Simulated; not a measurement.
**NaLiC3: a trial structure relaxed**

Where does this trial cell of NaLiC3 go when cell and atoms are let free?

Program: an electronic-structure code. Level of theory: DFT PBE, scalar-relativistic, plane waves, PAW. These are calculated values, not measurements.

1 further run of the same task is left out (set aside as unsound or not needed).

**1. The starting structure**

The structure is monoclinic, space group P2 (No. 3). Conventional cell: a = 4.412 Å, b = 3.355 Å, c = 4.418 Å, α = 90.00°, β = 101.33°, γ = 90.00°. Around Na (site symmetry 2) lie 4 C at 2.30 to 2.47 Å and 2 Li at 2.42 Å. Li (site symmetry 2) has 2 C at 1.79 Å in its first shell of neighbours. C (site symmetry 2) is surrounded by 2 C at 1.78 Å and 2 Na at 2.30 Å. C (site symmetry 1) is surrounded by 2 C at 1.78 to 1.92 Å and 1 Li at 1.79 Å and 1 Na at 2.47 Å.

As a file:

```cif
data_structure
_symmetry_space_group_name_H-M 'P 1'
_symmetry_Int_Tables_number 1
_cell_length_a 4.4124
_cell_length_b 3.3545
_cell_length_c 4.4179
_cell_angle_alpha 90.000
_cell_angle_beta 101.331
_cell_angle_gamma 90.000
_cell_volume 64.12
loop_
_atom_site_label
_atom_site_type_symbol
_atom_site_fract_x
_atom_site_fract_y
_atom_site_fract_z
_atom_site_occupancy
Na1 Na 0.50000 0.40336 0.50000 1
Li1 Li 0.00000 0.69955 0.50000 1
C1 C 0.50000 0.21502 0.00000 1
C2 C 0.85080 0.48086 0.13181 1
C3 C 0.14920 0.48086 0.86819 1
```

The cell is invented: random cell by space group and Wyckoff sites (P2, No. 3). The dimensions are guesses.

**2. The guess as it stands, on a coarse mesh**

The input, input.yaml:

```yaml
crystal:
  lattice:
    - [4.41240866, 0.0, 0.0]
    - [0.0, 3.35452828, 0.0]
    - [-0.86801132, 0.0, 4.33174171]
  atoms:
    - { symbol: Na, position: [0.5, 0.40335549, 0.5] }
    - { symbol: Li, position: [0.0, 0.69954726, 0.5] }
    - { symbol: C, position: [0.5, 0.21501716, 0.0] }
    - { symbol: C, position: [0.85080253, 0.48086175, 0.13181176] }
    - { symbol: C, position: [0.14919747, 0.48086175, 0.86818824] }
basis:
  ecutwfc: 420
kpoints:
  mp_grid: { grid: [4, 6, 4] }
hamiltonian:
  xc: pbe
scf:
  occupations: { method: gaussian, width: 0.1 }
  lower_state_search: "off"
output:
  forces: true
  stress: true
  eigenvalues: true
```

The run is started by

```sh
> dft run input.yaml --threads 1 --pin off --max-ram 2560MiB --backend cpu --events-out ev --progress --plain --runs-dir out
```

Log, cut to the lines that bear on the results:

```text
Warning: RAYON_NUM_THREADS=1 ignored (pool sized by the plan → 1); use --threads N
[...]
Pseudopotentials: kind: paw
Pseudopotential: Na, paw, valence charge 9, recommended cutoff 420 eV (normal), Na.paw
Pseudopotential: Li, paw, valence charge 3, recommended cutoff 420 eV (normal), Li.paw
Pseudopotential: C, paw, valence charge 4, recommended cutoff 420 eV (normal), C.paw
Functional definition: PBE
[...]
Crystal: 5 atoms, lattice volume = 64.116 Å³
Basis set: ecut = 420 eV, 1273 PW (Γ), exchange–correlation on 60×48×60 points (8 copies of the dense FFT grid, shifted against one another)
Bands: 17, of which v1, the nominal top of the filled ones, is band 12 counted from 1 (11 counted from 0)
Symmetry: 2 space group operations
[...]
Fermi energy:    4.306405 eV
[...]
--- Forces (eV/Å), atoms counted from 1 ---
  atom   1  Na    -0.00000000     0.09302534     0.00000000
  atom   2  Li     0.00000000     2.35281835    -0.00000000
  atom   3  C      0.00000000     4.54096397    -0.00000000
  atom   4  C     -1.80568273    -3.49341465    -5.43464556
  atom   5  C      1.80568273    -3.49341465     5.43464556
[...]
--- Stress (GPa, compression-positive) ---
      -29.884937      -0.000000      -4.408010
       -0.000000      -3.210494       0.000000
       -4.407993       0.000000       3.749391
  P = ⅓ Tr σ = -9.7820 GPa (-97.820 kbar)
--- Band table (eV; the first three rows and the last of 40) ---
  k-point 0: bands = ["-47.9276", "-41.2616", "-19.9085", "-19.8801", "-19.8014", "-8.9726", "-4.3618", "-3.2571", "0.8160", "2.0694", "3.2045", "3.6251", "3.8793", "5.7582", "7.8087", "8.6595", "10.3299"]
[...]
```

Run time: 4.3 s. Hardware: 1 thread of Arm Neoverse V2, shared host; peak memory 0.33 GiB.

From the probe: pressure -9.8 GPa, largest force 6.71 eV/Å, gap on this mesh none (metal). A guess like this is first relaxed loosely on the coarse mesh.

**3. Spin check on a coarse mesh**

The input, input.yaml:

```yaml
crystal:
  lattice:
    - [4.41240866, 0.0, 0.0]
    - [0.0, 3.35452828, 0.0]
    - [-0.86801132, 0.0, 4.33174171]
  atoms:
    - { symbol: Na, position: [0.5, 0.40335549, 0.5] }
    - { symbol: Li, position: [0.0, 0.69954726, 0.5] }
    - { symbol: C, position: [0.5, 0.21501716, 0.0], spin: 1.0 }
    - { symbol: C, position: [0.85080253, 0.48086175, 0.13181176], spin: 1.0 }
    - { symbol: C, position: [0.14919747, 0.48086175, 0.86818824], spin: 1.0 }
basis:
  ecutwfc: 420
kpoints:
  mp_grid: { grid: [4, 6, 4] }
hamiltonian:
  xc: pbe
scf:
  occupations: { method: gaussian, width: 0.1 }
  lower_state_search: "off"
output:
  forces: true
  stress: true
  eigenvalues: true
  populations: true
magnetization:
  spin_polarized: true
```

The run is started by

```sh
> dft run input.yaml --threads 1 --pin off --max-ram 2560MiB --backend cpu --events-out ev --progress --plain --runs-dir out
```

Log, cut to the lines that bear on the results:

```text
[...]
SCF converged after 20 iterations
Magnetization: -0.0000 μB (12.0000 up, 12.0000 down)
Absolute magnetization: 0.0000 μB (∫|ρ↑−ρ↓|, with the PAW one-centre terms)
Spin contamination: 0.0000 ħ² per cell (⟨S²⟩ above its minimum at these occupations)
[...]
  k-point 0 ↑: bands = ["-47.9279", "-41.2616", "-19.9087", "-19.8804", "-19.8017", "-8.9725", "-4.3617", "-3.2571", "0.8160", "2.0694", "3.2045", "3.6251", "3.8793", "5.7582", "7.8087", "8.6595", "10.3300", "11.3363", "12.6226"]
[...]
--- Löwdin populations: 5 sites ---
  site symbol       q [e]    m [muB]
     0     Na      8.2527     0.0000
     1     Li      2.2796    -0.0000
     2      C      4.3498     0.0000
     3      C      4.5020    -0.0000
     4      C      4.5020    -0.0000
  spilling = 0.004747 (of n_electrons = 24.000000)
```

Wall time 23 s (1 thread of Arm Neoverse V2, shared host); peak memory 0.38 GiB.

Site by site:

| atom | Löwdin electrons |
| --- | --- |
| Na1 | 8.25 |
| Li2 | 2.28 |
| C3 | 4.35 |
| C4 | 4.50 |
| C5 | 4.50 |

The same cell is solved with trial moments on C. The largest site moment that stays is 0.00 μB and the cell's total 0.00 μB. The workflow keeps spin only above 0.25 μB on a site, so the next run goes without spin.

(Part 1 of 4 ends here.)
